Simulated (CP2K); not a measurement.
# CH5BClNO (SMILES NB(Cl)CO) at 3 levels

Aim: a comparison of 3 runs (PBE/TZV2P-MOLOPT-PBE-GTH, PBE0/TZV2P-MOLOPT-PBE0-GTH, revPBE-D3(BJ)/TZV2P-MOLOPT-PBE-GTH) of CH5BClNO. 

The calculation is run with CP2K 2026.2.

**1. The structure to begin with**

CH5BClNO: 10 atoms, total charge 0, spin state singlet. As SMILES, `NB(Cl)CO`. Geometry: relaxed at PBE0-D4/def2-TZVP. This is a higher conformer, about 10 kJ/mol above the lowest found by a separate search.

Bond lengths: N1–B2 1.386 Å, B2–Cl3 1.784 Å, B2–C4 1.577 Å, C4–O5 1.413 Å, N1–H6 1.005 Å, N1–H7 1.006 Å, C4–H8 1.096 Å, C4–H9 1.105 Å, O5–H10 0.962 Å. Some angles: N1–B2–Cl3 118.3°, N1–B2–C4 123.5°, Cl3–B2–C4 118.2°, B2–C4–O5 116.0°, B2–N1–H6 123.2°, B2–N1–H7 122.4°, B2–C4–H8 109.8°, B2–C4–H9 107.4°, O5–C4–H8 107.3°, O5–C4–H9 110.4°.

**2. The energy at PBE/TZV2P-MOLOPT-PBE-GTH (core potential) (run 1)**

The input, job.inp:

```
&global
  project_name job
  run_type ENERGY
  print_level MEDIUM
&end global
&force_eval
  method Quickstep
  &dft
    basis_set_file_name BASIS_MOLOPT_UZH
    potential_file_name POTENTIAL_UZH
    # Quickstep
    &qs
      method GPW
      eps_default 1.0E-10
    &end qs
    &mgrid
      cutoff 400
      rel_cutoff 50
      ngrids 4
    &end mgrid
    &poisson
      periodic NONE
      poisson_solver MULTIPOLE
    &end poisson
    &scf
      scf_guess ATOMIC
      eps_scf 1.0E-06
      max_scf 40
      &ot
        minimizer DIIS
        preconditioner FULL_SINGLE_INVERSE
      &end ot
      &outer_scf
        eps_scf 1.0E-06
        max_scf 10
      &end outer_scf
    &end scf
    &xc
      &xc_functional PBE
      &end xc_functional
    &end xc
    # extra output
    &print
      &moments
        periodic F
        reference COM
        max_moment 1
      &end moments
      &mo_cubes
        nlumo 5
        nhomo -1
        write_cube F
      &end mo_cubes
      &hirshfeld OFF
      &end hirshfeld
    &end print
  &end dft
  &subsys
    # vacuum box
    &cell
      abc 11.3 10.2 9.7
      periodic NONE
    &end cell
    &coord
      N     -1.481300     0.770100     0.263800
      B     -0.131200     0.458300     0.272600
      Cl     0.978400     1.531400     1.166200
      C      0.484800    -0.764800    -0.509200
      O      1.724500    -1.243900    -0.030200
      H     -1.860400     1.585400     0.713900
      H     -2.164100     0.196600    -0.201200
      H     -0.217400    -1.606600    -0.495200
      H      0.570000    -0.469000    -1.570200
      H      2.179800    -0.508700     0.392200
    &end coord
    &topology
      &center_coordinates
      &end center_coordinates
    &end topology
    &kind N
      basis_set TZV2P-MOLOPT-PBE-GTH-q5
      potential GTH-PBE-q5
    &end kind
    &kind B
      basis_set TZV2P-MOLOPT-PBE-GTH-q3
      potential GTH-PBE-q3
    &end kind
    &kind Cl
      basis_set TZV2P-MOLOPT-PBE-GTH-q7
      potential GTH-PBE-q7
    &end kind
    &kind C
      basis_set TZV2P-MOLOPT-PBE-GTH-q4
      potential GTH-PBE-q4
    &end kind
    &kind O
      basis_set TZV2P-MOLOPT-PBE-GTH-q6
      potential GTH-PBE-q6
    &end kind
    &kind H
      basis_set TZV2P-MOLOPT-PBE-GTH-q1
      potential GTH-PBE-q1
    &end kind
  &end subsys
&end force_eval
```

Run with:

```
$ OMP_NUM_THREADS=1 cp2k.psmp -i job.inp -o job.out
```

Log:

```text
CP2K| version string:                                       CP2K version 2026.2
[...]
 GLOBAL| Method name                                                        CP2K
[...]
 GLOBAL| Run type                                                         ENERGY
[...]
 DFT| Spin restricted Kohn-Sham (RKS) calculation                            RKS
 DFT| Multiplicity                                                             1
[...]
 DFT| Charge                                                                   0
[...]
 FUNCTIONAL| PBE:
 QS| Method:                                                                 GPW
[...]
 QS| Density cutoff [a.u.]:                                                200.0
[...]
 QS| Relative density cutoff [a.u.]:                                        25.0
[...]
                             - Atoms:                                         10
[...]
                             - Spherical basis functions:                    215
[...]
 Number of electrons:                                                         30
[...]
     1 OT DIIS     0.80E-01    1.1     0.11510257       -48.9331623194 -4.89E+01
[...]
    33 OT DIIS     0.80E-01    1.2     0.00000076       -52.5205835137 -7.84E-10
  *** SCF run converged in    33 steps ***
[...]
  Overlap energy of the core charge distribution:               0.00000227628633
  Self energy of the core charge distribution:               -126.50849028036752
  Core Hamiltonian energy:                                     35.82905254342204
  Hartree energy:                                              51.78472365067116
  Exchange-correlation energy:                                -13.62587170374043
  Total energy:                                               -52.52058351372841
[...]
  Dipole moment [Debye]
    X= -0.3103642E+01 Y=  0.1128489E+01 Z= -0.5297371E+00  Total=      3.3446524
[...]
 HOMO - LUMO gap [eV] :    5.186450
 ENERGY| Total FORCE_EVAL ( QS ) energy [hartree]            -52.520583513728411
[...]
```

It took 52 s on 1 thread of Intel Xeon 6975P-C (Granite Rapids), shared host; peak memory 0.88 GiB.

**3. A single-point energy at PBE0/TZV2P-MOLOPT-PBE0-GTH (core potential) (run 2)**

The input, calc.inp:

```
&GLOBAL
  PROJECT_NAME calc
  RUN_TYPE ENERGY
  PRINT_LEVEL MEDIUM
&END GLOBAL

&FORCE_EVAL
  METHOD QUICKSTEP
  &DFT
    BASIS_SET_FILE_NAME BASIS_MOLOPT_UZH
    BASIS_SET_FILE_NAME BASIS_ADMM_UZH
    POTENTIAL_FILE_NAME POTENTIAL_UZH
    &QS
      METHOD GPW
      EPS_DEFAULT 1.0E-10
    &END QS
    &MGRID
      CUTOFF 400
      REL_CUTOFF 50
      NGRIDS 4
    &END MGRID
    &POISSON
      PERIODIC NONE
      POISSON_SOLVER MULTIPOLE
    &END POISSON
    &SCF
      SCF_GUESS ATOMIC
      EPS_SCF 1.0E-06
      MAX_SCF 30
      &OT
        MINIMIZER DIIS
        PRECONDITIONER FULL_ALL
      &END OT
      &OUTER_SCF
        EPS_SCF 1.0E-06
        MAX_SCF 5
      &END OUTER_SCF
    &END SCF
    &XC
      &XC_FUNCTIONAL
        &PBE
          SCALE_X 0.75
          SCALE_C 1.0
        &END PBE
      &END XC_FUNCTIONAL
      &HF
        FRACTION 0.25
        &SCREENING
          EPS_SCHWARZ 1.0E-09
        &END SCREENING
        &MEMORY
          MAX_MEMORY 1050
        &END MEMORY
      &END HF
    &END XC
    &AUXILIARY_DENSITY_MATRIX_METHOD
      ADMM_TYPE ADMMS
      EXCH_CORRECTION_FUNC PBEX
    &END AUXILIARY_DENSITY_MATRIX_METHOD
    &PRINT
      &MOMENTS
        PERIODIC F
        REFERENCE COM
        MAX_MOMENT 1
      &END MOMENTS
      &MO_CUBES
        NLUMO 1
        NHOMO -1
        WRITE_CUBE F
      &END MO_CUBES
      &HIRSHFELD OFF
      &END HIRSHFELD
    &END PRINT
  &END DFT
  &SUBSYS
    &CELL
      ABC 11.3 10.2 9.7
      PERIODIC NONE
    &END CELL
    &COORD
      UNIT bohr
      N     -2.7992513     1.4552781     0.4985098
      B     -0.2479321     0.8660615     0.5151393
      Cl     1.8489080     2.8939266     2.2037986
      C      0.9161392    -1.4452625    -0.9622485
      O      3.2588327    -2.3506303    -0.0570697
      H     -3.5156465     2.9959718     1.3490755
      H     -4.0895563     0.3715202    -0.3802129
      H     -0.4108265    -3.0360340    -0.9357924
      H      1.0771439    -0.8862816    -2.9672480
      H      4.1192250    -0.9613037     0.7411506
    &END COORD
    &TOPOLOGY
      &CENTER_COORDINATES
      &END CENTER_COORDINATES
    &END TOPOLOGY
    &KIND N
      BASIS_SET ORB TZV2P-MOLOPT-PBE0-GTH-q5
      BASIS_SET AUX_FIT admm-tzp-q5
      POTENTIAL GTH-PBE0-q5
    &END KIND
    &KIND B
      BASIS_SET ORB TZV2P-MOLOPT-PBE0-GTH-q3
      BASIS_SET AUX_FIT admm-tzp-q3
      POTENTIAL GTH-PBE0-q3
    &END KIND
    &KIND Cl
      BASIS_SET ORB TZV2P-MOLOPT-PBE0-GTH-q7
      BASIS_SET AUX_FIT admm-tzp-q7
      POTENTIAL GTH-PBE0-q7
    &END KIND
    &KIND C
      BASIS_SET ORB TZV2P-MOLOPT-PBE0-GTH-q4
      BASIS_SET AUX_FIT admm-tzp-q4
      POTENTIAL GTH-PBE0-q4
    &END KIND
    &KIND O
      BASIS_SET ORB TZV2P-MOLOPT-PBE0-GTH-q6
      BASIS_SET AUX_FIT admm-tzp-q6
      POTENTIAL GTH-PBE0-q6
    &END KIND
    &KIND H
      BASIS_SET ORB TZV2P-MOLOPT-PBE0-GTH-q1
      BASIS_SET AUX_FIT admm-tzp-q1
      POTENTIAL GTH-PBE0-q1
    &END KIND
  &END SUBSYS
&END FORCE_EVAL
```

Run with:

```
$ OMP_NUM_THREADS=1 cp2k.psmp -i calc.inp -o calc.out
```

Log:

```text
CP2K| version string:                                       CP2K version 2026.2
[...]
 GLOBAL| Method name                                                        CP2K
[...]
 GLOBAL| Run type                                                         ENERGY
[...]
 DFT| Spin restricted Kohn-Sham (RKS) calculation                            RKS
 DFT| Multiplicity                                                             1
[...]
 DFT| Charge                                                                   0
[...]
 FUNCTIONAL| PBE:
 QS| Method:                                                                 GPW
[...]
 QS| Density cutoff [a.u.]:                                                200.0
[...]
 QS| Relative density cutoff [a.u.]:                                        25.0
[...]
                             - Atoms:                                         10
[...]
                             - Spherical basis functions:                    215
[...]
 Number of electrons:                                                         30
[...]
     1 OT DIIS     0.15E+00    6.0     0.09856082       -49.0980231961 -4.91E+01
[...]
    26 OT DIIS     0.15E+00    2.8     0.00000064       -52.5191658040 -1.72E-10
  *** SCF run converged in    26 steps ***
[...]
  Overlap energy of the core charge distribution:               0.00000147398299
  Self energy of the core charge distribution:               -126.09500378814910
  Core Hamiltonian energy:                                     35.67573199016645
  Hartree energy:                                              51.51531969775971
  Exchange-correlation energy:                                -10.48446806934342
  Hartree-Fock Exchange energy:                                -3.13074710839724
  Total energy:                                               -52.51916580398061
[...]
  Dipole moment [Debye]
    X= -0.3155485E+01 Y=  0.1153653E+01 Z= -0.5667387E+00  Total=      3.4072263
[...]
 WARNING : did not converge in ot_eigensolver
 number of iterations          299  exceeded maximum
 current gradient / target gradient   2.2973043630086050E-004  /    1.0000000000000001E-005
[...]
 HOMO - LUMO gap [eV] :    7.821667
 ENERGY| Total FORCE_EVAL ( QS ) energy [hartree]            -52.519165803980606
[...]
```

Run time: 84 s. Hardware: 1 thread of Intel Xeon 6975P-C (Granite Rapids), shared host; peak memory 1.1 GiB.

**4. The energy at revPBE-D3(BJ)/TZV2P-MOLOPT-PBE-GTH (core potential) (run 3)**

The input, molecule.xyz:

```xyz
10

N     -1.481300     0.770100     0.263800
B     -0.131200     0.458300     0.272600
Cl     0.978400     1.531400     1.166200
C      0.484800    -0.764800    -0.509200
O      1.724500    -1.243900    -0.030200
H     -1.860400     1.585400     0.713900
H     -2.164100     0.196600    -0.201200
H     -0.217400    -1.606600    -0.495200
H      0.570000    -0.469000    -1.570200
H      2.179800    -0.508700     0.392200
```

The input, gas.inp:

```
&GLOBAL
   PROJECT_NAME gas
   RUN_TYPE ENERGY
   PRINT_LEVEL MEDIUM
&END GLOBAL

&FORCE_EVAL
   METHOD QS
   &DFT
      BASIS_SET_FILE_NAME BASIS_MOLOPT_UZH
      POTENTIAL_FILE_NAME POTENTIAL_UZH
      &QS
         METHOD GPW
         EPS_DEFAULT 1.0E-10
      &END QS
      # real-space grids
      &MGRID
         CUTOFF 400
         REL_CUTOFF 50
         NGRIDS 4
      &END MGRID
      &POISSON
         PERIODIC NONE
         POISSON_SOLVER MULTIPOLE
      &END POISSON
      # self-consistent field
      &SCF
         SCF_GUESS ATOMIC
         EPS_SCF 1.0E-06
         MAX_SCF 50
         &OT
            MINIMIZER DIIS
            PRECONDITIONER FULL_ALL
         &END OT
         &OUTER_SCF
            EPS_SCF 1.0E-06
            MAX_SCF 10
         &END OUTER_SCF
      &END SCF
      # exchange and correlation
      &XC
         &XC_FUNCTIONAL
            &PBE
               PARAMETRIZATION REVPBE
            &END PBE
         &END XC_FUNCTIONAL
         &VDW_POTENTIAL
            POTENTIAL_TYPE PAIR_POTENTIAL
            &PAIR_POTENTIAL
               TYPE DFTD3(BJ)
               PARAMETER_FILE_NAME dftd3.dat
               REFERENCE_FUNCTIONAL revPBE
               R_CUTOFF 15
            &END PAIR_POTENTIAL
         &END VDW_POTENTIAL
      &END XC
      # extra output
      &PRINT
         &MOMENTS
            PERIODIC F
            REFERENCE COM
            MAX_MOMENT 1
         &END MOMENTS
         &MO_CUBES
            NLUMO 3
            NHOMO -1
            WRITE_CUBE F
         &END MO_CUBES
         &HIRSHFELD OFF
         &END HIRSHFELD
      &END PRINT
   &END DFT
   # structure
   &SUBSYS
      # box in angstrom
      &CELL
         ABC 11.3 10.2 9.7
         PERIODIC NONE
      &END CELL
      &TOPOLOGY
         COORD_FILE_NAME molecule.xyz
         COORD_FILE_FORMAT XYZ
         &CENTER_COORDINATES
         &END CENTER_COORDINATES
      &END TOPOLOGY
      &KIND N
         BASIS_SET TZV2P-MOLOPT-PBE-GTH-q5
         POTENTIAL GTH-PBE-q5
      &END KIND
      &KIND B
         BASIS_SET TZV2P-MOLOPT-PBE-GTH-q3
         POTENTIAL GTH-PBE-q3
      &END KIND
      &KIND Cl
         BASIS_SET TZV2P-MOLOPT-PBE-GTH-q7
         POTENTIAL GTH-PBE-q7
      &END KIND
      &KIND C
         BASIS_SET TZV2P-MOLOPT-PBE-GTH-q4
         POTENTIAL GTH-PBE-q4
      &END KIND
      &KIND O
         BASIS_SET TZV2P-MOLOPT-PBE-GTH-q6
         POTENTIAL GTH-PBE-q6
      &END KIND
      &KIND H
         BASIS_SET TZV2P-MOLOPT-PBE-GTH-q1
         POTENTIAL GTH-PBE-q1
      &END KIND
   &END SUBSYS
&END FORCE_EVAL
```

Run with:

```
$ OMP_NUM_THREADS=1 cp2k.psmp -i gas.inp > gas.out 2>&1
```

Log:

```text
CP2K| version string:                                       CP2K version 2026.2
[...]
 GLOBAL| Method name                                                        CP2K
[...]
 GLOBAL| Run type                                                         ENERGY
[...]
 DFT| Spin restricted Kohn-Sham (RKS) calculation                            RKS
 DFT| Multiplicity                                                             1
[...]
 DFT| Charge                                                                   0
[...]
 FUNCTIONAL| PBE:
[...]
 QS| Method:                                                                 GPW
[...]
 QS| Density cutoff [a.u.]:                                                200.0
[...]
 QS| Relative density cutoff [a.u.]:                                        25.0
[...]
                             - Atoms:                                         10
[...]
                             - Spherical basis functions:                    215
[...]
 Number of electrons:                                                         30
[...]
     1 OT DIIS     0.15E+00    1.2     0.13953789       -49.0121199201 -4.90E+01
[...]
    35 OT DIIS     0.15E+00    1.8     0.00000082       -52.6077989322 -3.08E-10
  *** SCF run converged in    35 steps ***
[...]
  Overlap energy of the core charge distribution:               0.00000227628633
  Self energy of the core charge distribution:               -126.50849028036752
  Core Hamiltonian energy:                                     35.89538421544183
  Hartree energy:                                              51.73918996476608
  Exchange-correlation energy:                                -13.71487533542171
  Dispersion energy:                                           -0.01900977293928
  Total energy:                                               -52.60779893223427
[...]
  Dipole moment [Debye]
    X= -0.3094351E+01 Y=  0.1119440E+01 Z= -0.5277339E+00  Total=      3.3326649
[...]
 WARNING : did not converge in ot_eigensolver
 number of iterations          299  exceeded maximum
 current gradient / target gradient   6.8352427974926891E-004  /    1.0000000000000001E-005
[...]
 HOMO - LUMO gap [eV] :    5.225124
 ENERGY| Total FORCE_EVAL ( QS ) energy [hartree]            -52.607798932234267
[...]
```

Run time: 58 s. Hardware: 1 thread of Intel Xeon 6975P-C (Granite Rapids), shared host; peak memory 0.89 GiB.

**5. All runs side by side**

```csv
run,level,core potential,iteration cap,energy (Eh),dipole moment (D),HOMO energy (eV),LUMO energy (eV),wall time
1,PBE/TZV2P-MOLOPT-PBE-GTH (core potential),GTH-PBE,40,-52.520584,3.34,-5.92,-0.73,52 s
2,PBE0/TZV2P-MOLOPT-PBE0-GTH (core potential),GTH-PBE0,30,-52.519166,3.41,-7.51,0.31,84 s
3,revPBE-D3(BJ)/TZV2P-MOLOPT-PBE-GTH (core potential),GTH-PBE,50,-52.607799,3.33,-5.86,-0.64,58 s
```

**6. What came out**

| quantity | value |
| --- | --- |
| run 3: total energy | -52.60780 Eh |
| run 3: dipole moment | 3.33 D |
| run 3: HOMO energy | -5.86 eV |
| run 3: LUMO energy | -0.64 eV |
| run 3: HOMO–LUMO gap | 5.23 eV |
| run 3: dispersion energy | -49.91 kJ/mol |

In words: The dipole moment (its size) runs from 3.33 D (revPBE-D3(BJ)/TZV2P-MOLOPT-PBE-GTH) to 3.41 D (PBE0/TZV2P-MOLOPT-PBE0-GTH). The two ends differ in method and basis. The HOMO–LUMO gap runs from 5.19 eV (PBE/TZV2P-MOLOPT-PBE-GTH) to 7.82 eV (PBE0/TZV2P-MOLOPT-PBE0-GTH). Totals of different functionals can't be ranked against each other. All runs together took 3.2 min, the longest 84 s.
